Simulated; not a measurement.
# RbAl3: which structure is lowest, part 2 of 4

Aim: relax 2 candidate structures of RbAl3 by the same steps and rank them by energy.

DFT PBE, scalar-relativistic, plane waves, PAW. Earlier steps stand in the parts before.

## (6) Rattled and relaxed without symmetry (candidate A)

Atoms are moved at random (σ = 0.05 Å a coordinate) and the cell is strained at random by about 1.5 %.

File input.yaml:

```yaml
crystal:
  lattice:
    - [-0.0170145751, -3.6867208115, -3.7449233359]
    - [-3.6832119423, -0.0648586988, -3.6970792123]
    - [3.591497029, 3.4514735273, -7.2375848125]
  atoms:
    - { symbol: Rb, position: [0.4972665547, 0.5087353022, 0.5048140388] }
    - { symbol: Rb, position: [0.9963470489, 1.0073683703, 1.00119115] }
    - { symbol: Al, position: [0.2579650816, 0.255257243, 0.239256664] }
    - { symbol: Al, position: [0.7850148816, 0.7312127495, 0.7462390741] }
    - { symbol: Al, position: [0.6083359637, 0.6339519516, 0.1279475215] }
    - { symbol: Al, position: [0.1225754154, 0.1225536271, 0.6298959094] }
    - { symbol: Al, position: [0.8756282892, 0.8758726363, 0.3685087967] }
    - { symbol: Al, position: [0.3568667648, 0.3650481199, 0.8821468454] }
basis:
  ecutwfc: 420
kpoints:
  mp_grid: { grid: [6, 6, 6] }
hamiltonian:
  xc: pbe
scf:
  occupations: { method: gaussian, width: 0.1 }
output:
  forces: true
  stress: true
  eigenvalues: true
relax:
  adjacent_minimum: "off"
  f_tol: 0.015
  max_steps: 120
  cell: { stress_tol: 0.15 }
```

Started as:

```sh
$ dft run input.yaml --threads 1 --pin off --max-ram 2560MiB --backend cpu --events-out ev --progress --plain --runs-dir out
```

Output:

```text
Warning: RAYON_NUM_THREADS=1 ignored (pool sized by the plan → 1); use --threads N
Engine: dft, aarch64-unknown-linux-gnu
Pseudopotentials: kind: paw
Pseudopotential: Rb, paw, valence charge 9, recommended cutoff 420 eV (normal), Rb.paw
Pseudopotential: Al, paw, valence charge 3, recommended cutoff 420 eV (normal), Al.paw
Functional definition: PBE
  parameter kappa = 0.804
  parameter beta = 0.06672455060314922
  exchange = pbe_x(kappa = kappa, mu = beta*pi^2/3)
  correlation = pbe_c(beta = beta)
Crystal: 8 atoms, lattice volume = 193.741 Å³
Basis set: ecut = 420 eV, 3785 PW (Γ), exchange–correlation on 72×72×120 points (8 copies of the dense FFT grid, shifted against one another)
Bands: 26, of which v1, the nominal top of the filled ones, is band 18 counted from 1 (17 counted from 0)
Symmetry: 1 space group operations
Space group: P1 (ITA 1), of the structure as read, at distance tolerance 5.8e-5 Å
k-points: 112 of 216 (time reversal used)
Non-local potential: Rb, projectors of the file, l = 0: 3, l = 1: 2, l = 2: 2
Non-local potential: Al, projectors of the file, l = 0: 2, l = 1: 2, l = 2: 1
PAW form: soft (Blöchl's): semilocal exchange-correlation on the pseudo side does not see the compensation charge
PAW one-centre angular grid: Rb, 110 points (default); XC on 64 Gauss nodes
PAW one-centre angular grid: Al, 110 points (default); XC on 64 Gauss nodes
Initial density: superposition of atomic densities (neutral atoms: chi_scale 0, normalization atom), corrected by the library's trained network
Initial wavefunctions: pseudopotential atomic-orbital guess
Functional: x = pbe(κ = 0.804, μ = 0.2195149727645171), c = pbe(β = 0.06672455060314922)
SCF iter   1: F=—  HF=-9755.331909 eV  |F-HF|=—  |Δ(HF+E_count)|=         —  Δρ=7.76e-4  dr2=2.44e-3  ethr=1.77e-3  ⟨swp⟩=8.9  Hψ=17653  notcnv=0
preconditioner: auto → Kerker (q_TF=auto, 2.061 Å⁻¹)  [metal: Δε(μ)=0.005 eV  Ē_g=8.252 eV  σ=0.100 eV  W_gap=0.03  n_scr=28 (ndim 8)  ℏωp=15.1 eV  f_vac=0.000  D(μ)=2.56/eV (n_scr^D=16)]
SCF iter   2: F=—  HF=-9755.330953 eV  |F-HF|=—  |Δ(HF+E_count)|=   9.56e-4  Δρ=4.81e-4  dr2=9.19e-4  ethr=6.77e-6  ⟨swp⟩=2.2  Hψ=5690  notcnv=0  defer=1
SCF iter   3: F=—  HF=-9755.330935 eV  |F-HF|=—  |Δ(HF+E_count)|=   1.81e-5  Δρ=1.54e-4  dr2=4.56e-5  ethr=2.55e-6  ⟨swp⟩=2.9  Hψ=4700  notcnv=0  defer=1
SCF iter   4: F=—  HF=-9755.330885 eV  |F-HF|=—  |Δ(HF+E_count)|=   4.98e-5  Δρ=7.85e-5  dr2=9.82e-6  ethr=1.27e-7  ⟨swp⟩=1.1  Hψ=2868  notcnv=0  defer=1
SCF iter   5: F=—  HF=-9755.330883 eV  |F-HF|=—  |Δ(HF+E_count)|=   1.77e-6  Δρ=8.10e-6  dr2=2.05e-7  ethr=2.73e-8  ⟨swp⟩=2.8  Hψ=4694  notcnv=0  defer=1
SCF iter   6: F=-9755.330883 eV  HF=-9755.330883 eV  |F-HF|=9.91e-9  |Δ(HF+E_count)|=   2.29e-8  Δρ=1.83e-6  dr2=1.56e-8  ethr=2.78e-10  ⟨swp⟩=9.6  Hψ=14697  notcnv=0
SCF 1 converged in 6 iterations: F = -9755.330883 eV  dr2 = 1.56e-8
relax step   1: F+E_penalty+E_count = -9755.33088342 eV  Δ(F+E_penalty+E_count) = +0.000e0 eV  max|allowed force component| = 3.417e-1 eV/Å  Δτ_max = 0.0000 Å  P = -0.006 GPa  Ω = 193.741 Å³  (6 SCF iters, dr2 threshold 1.00e-7 eV, accepted)
Crystal: 8 atoms, lattice volume = 192.532 Å³
Basis set: ecut = 420 eV, 3781 PW (Γ), exchange–correlation on 72×72×120 points (8 copies of the dense FFT grid, shifted against one another)
Initial density: handed on by an earlier stage of this run
Initial wavefunctions: those handed on with the density
iter 1 solved again at ethr=6.19e-5 eV; its pass at ethr=3.10e-3 eV (dr2=2.23e-2 eV) is discarded
SCF iter   1: F=—  HF=-9755.427104 eV  |F-HF|=—  |Δ(HF+E_count)|=         —  Δρ=2.15e-3  dr2=2.23e-2  ethr=6.19e-5  ⟨swp⟩=2.7  Hψ=20791  notcnv=0
preconditioner: auto → Kerker (q_TF=auto, 2.063 Å⁻¹)  [metal: Δε(μ)=0.016 eV  Ē_g=8.276 eV  σ=0.100 eV  W_gap=0.09  n_scr=28 (ndim 8)  ℏωp=15.1 eV  f_vac=0.000  D(μ)=3.07/eV (n_scr^D=16)]
SCF iter   2: F=—  HF=-9755.423809 eV  |F-HF|=—  |Δ(HF+E_count)|=   3.29e-3  Δρ=1.35e-3  dr2=8.42e-3  ethr=6.19e-5  ⟨swp⟩=1.0  Hψ=2912  notcnv=0
SCF iter   3: F=—  HF=-9755.421651 eV  |F-HF|=—  |Δ(HF+E_count)|=   2.16e-3  Δρ=1.88e-4  dr2=1.29e-4  ethr=2.34e-5  ⟨swp⟩=2.8  Hψ=4340  notcnv=0
SCF iter   4: F=—  HF=-9755.421598 eV  |F-HF|=—  |Δ(HF+E_count)|=   5.28e-5  Δρ=5.29e-5  dr2=5.71e-6  ethr=3.60e-7  ⟨swp⟩=2.9  Hψ=4813  notcnv=0
SCF iter   5: F=-9755.421600 eV  HF=-9755.421600 eV  |F-HF|=1.06e-8  |Δ(HF+E_count)|=   1.55e-6  Δρ=7.23e-6  dr2=1.31e-7  ethr=2.22e-9  ⟨swp⟩=7.9  Hψ=15154  notcnv=0
SCF 2 converged in 5 iterations: F = -9755.421600 eV  dr2 = 1.31e-7
relax step   2: F+E_penalty+E_count = -9755.42159993 eV  Δ(F+E_penalty+E_count) = -9.072e-2 eV  max|allowed force component| = 2.687e-1 eV/Å  Δτ_max = 0.0965 Å  P = -0.042 GPa  Ω = 192.532 Å³  energy of the carried Pulay correction = +1.725e-4 eV  (5 SCF iters, dr2 threshold 8.00e-7 eV, accepted)
Crystal: 8 atoms, lattice volume = 192.598 Å³
Basis set: ecut = 420 eV, 3775 PW (Γ), exchange–correlation on 72×72×120 points (8 copies of the dense FFT grid, shifted against one another)
iter 1 solved again at ethr=5.81e-5 eV; its pass at ethr=3.10e-3 eV (dr2=2.09e-2 eV) is discarded
SCF iter   1: F=—  HF=-9755.484861 eV  |F-HF|=—  |Δ(HF+E_count)|=         —  Δρ=2.71e-3  dr2=2.11e-2  ethr=5.81e-5  ⟨swp⟩=2.1  Hψ=20080  notcnv=0
preconditioner: auto → Kerker (q_TF=auto, 2.063 Å⁻¹)  [metal: Δε(μ)=0.011 eV  Ē_g=8.264 eV  σ=0.100 eV  W_gap=0.06  n_scr=28 (ndim 8)  ℏωp=15.1 eV  f_vac=0.000  D(μ)=2.55/eV (n_scr^D=16)]
SCF iter   2: F=—  HF=-9755.482723 eV  |F-HF|=—  |Δ(HF+E_count)|=   2.14e-3  Δρ=1.74e-3  dr2=8.60e-3  ethr=5.81e-5  ⟨swp⟩=1.0  Hψ=2912  notcnv=0
SCF iter   3: F=—  HF=-9755.481248 eV  |F-HF|=—  |Δ(HF+E_count)|=   1.48e-3  Δρ=1.30e-4  dr2=3.72e-5  ethr=2.39e-5  ⟨swp⟩=2.0  Hψ=4035  notcnv=0
SCF iter   4: F=—  HF=-9755.481216 eV  |F-HF|=—  |Δ(HF+E_count)|=   3.12e-5  Δρ=3.11e-5  dr2=2.31e-6  ethr=1.03e-7  ⟨swp⟩=2.7  Hψ=4932  notcnv=0
SCF iter   5: F=-9755.481217 eV  HF=-9755.481217 eV  |F-HF|=1.83e-8  |Δ(HF+E_count)|=   3.21e-7  Δρ=5.13e-6  dr2=8.26e-8  ethr=2.22e-9  ⟨swp⟩=6.9  Hψ=14267  notcnv=0
SCF 3 converged in 5 iterations: F = -9755.481217 eV  dr2 = 8.26e-8
relax step   3: F+E_penalty+E_count = -9755.48121665 eV  Δ(F+E_penalty+E_count) = -5.962e-2 eV  max|allowed force component| = 1.040e-1 eV/Å  Δτ_max = 0.1046 Å  P = +0.134 GPa  Ω = 192.598 Å³  energy of the carried Pulay correction = +1.631e-4 eV  (5 SCF iters, dr2 threshold 8.00e-7 eV, accepted)
[... 10 lines left out ...]
relax step   4: F+E_penalty+E_count = -9755.52671631 eV  Δ(F+E_penalty+E_count) = -4.550e-2 eV  max|allowed force component| = 1.594e-1 eV/Å  Δτ_max = 0.1954 Å  P = +1.446 GPa  Ω = 192.865 Å³  energy of the carried Pulay correction = +1.250e-4 eV  (5 SCF iters, dr2 threshold 6.76e-7 eV, accepted)
Crystal: 8 atoms, lattice volume = 195.569 Å³
Basis set: ecut = 420 eV, 3793 PW (Γ), exchange–correlation on 72×72×120 points (8 copies of the dense FFT grid, shifted against one another)
iter 1 solved again at ethr=1.42e-5 eV; its pass at ethr=3.10e-3 eV (dr2=5.11e-3 eV) is discarded
SCF iter   1: F=—  HF=-9755.596711 eV  |F-HF|=—  |Δ(HF+E_count)|=         —  Δρ=1.32e-3  dr2=5.02e-3  ethr=1.42e-5  ⟨swp⟩=2.1  Hψ=19316  notcnv=0
preconditioner: auto → Kerker (q_TF=auto, 2.058 Å⁻¹)  [metal: Δε(μ)=0.006 eV  Ē_g=8.222 eV  σ=0.100 eV  W_gap=0.03  n_scr=28 (ndim 8)  ℏωp=15.0 eV  f_vac=0.000  D(μ)=2.07/eV (n_scr^D=6)]
SCF iter   2: F=—  HF=-9755.596170 eV  |F-HF|=—  |Δ(HF+E_count)|=   5.41e-4  Δρ=8.27e-4  dr2=1.93e-3  ethr=1.39e-5  ⟨swp⟩=1.0  Hψ=2912  notcnv=0
SCF iter   3: F=—  HF=-9755.595861 eV  |F-HF|=—  |Δ(HF+E_count)|=   3.09e-4  Δρ=8.93e-5  dr2=2.25e-5  ethr=5.35e-6  ⟨swp⟩=2.1  Hψ=4040  notcnv=0
SCF iter   4: F=—  HF=-9755.595799 eV  |F-HF|=—  |Δ(HF+E_count)|=   6.16e-5  Δρ=2.00e-5  dr2=1.47e-6  ethr=6.25e-8  ⟨swp⟩=2.0  Hψ=4731  notcnv=0
SCF iter   5: F=-9755.595799 eV  HF=-9755.595799 eV  |F-HF|=8.95e-9  |Δ(HF+E_count)|=   7.97e-8  Δρ=3.56e-6  dr2=4.57e-8  ethr=2.22e-9  ⟨swp⟩=6.1  Hψ=12995  notcnv=0
SCF 5 converged in 5 iterations: F = -9755.595799 eV  dr2 = 4.57e-8
relax step   5: F+E_penalty+E_count = -9755.59579935 eV  Δ(F+E_penalty+E_count) = -6.908e-2 eV  max|allowed force component| = 1.544e-1 eV/Å  Δτ_max = 0.0519 Å  P = +1.212 GPa  Ω = 195.569 Å³  energy of the carried Pulay correction = -2.587e-4 eV  (5 SCF iters, dr2 threshold 8.00e-7 eV, accepted)
Crystal: 8 atoms, lattice volume = 201.455 Å³
Basis set: ecut = 420 eV, 3927 PW (Γ), exchange–correlation on 72×72×120 points (8 copies of the dense FFT grid, shifted against one another)
```

It took 5.1 min on 1 thread of Arm Neoverse V1, shared host.

Time ran out before the run ended; nothing from it is used below.

## (7) Candidate B: random cell with space group R32 (No. 155)

Symmetry: R32, No. 155, trigonal system. The conventional cell has a = 6.573 Å, b = 6.573 Å, c = 7.912 Å, α = 90.00°, β = 90.00°, γ = 120.00°. Rb (site symmetry 32) is surrounded by 6 Al at 3.28 Å. Around Al (site symmetry 2) lie 2 Al at 1.66 Å.

```cif
data_structure
_symmetry_space_group_name_H-M 'R32:H'
_symmetry_Int_Tables_number 155
_cell_length_a 6.5731
_cell_length_b 6.5731
_cell_length_c 7.9121
_cell_angle_alpha 90.000
_cell_angle_beta 90.000
_cell_angle_gamma 120.000
_cell_volume 296.05
loop_
_atom_site_label
_atom_site_type_symbol
_atom_site_symmetry_multiplicity
_atom_site_Wyckoff_symbol
_atom_site_fract_x
_atom_site_fract_y
_atom_site_fract_z
_atom_site_occupancy
Rb1 Rb 3 a 0.00000 0.00000 0.00000 1
Al1 Al 9 e 0.85415 0.85415 0.50000 1
```

(Part 2 of 4 ends here.)
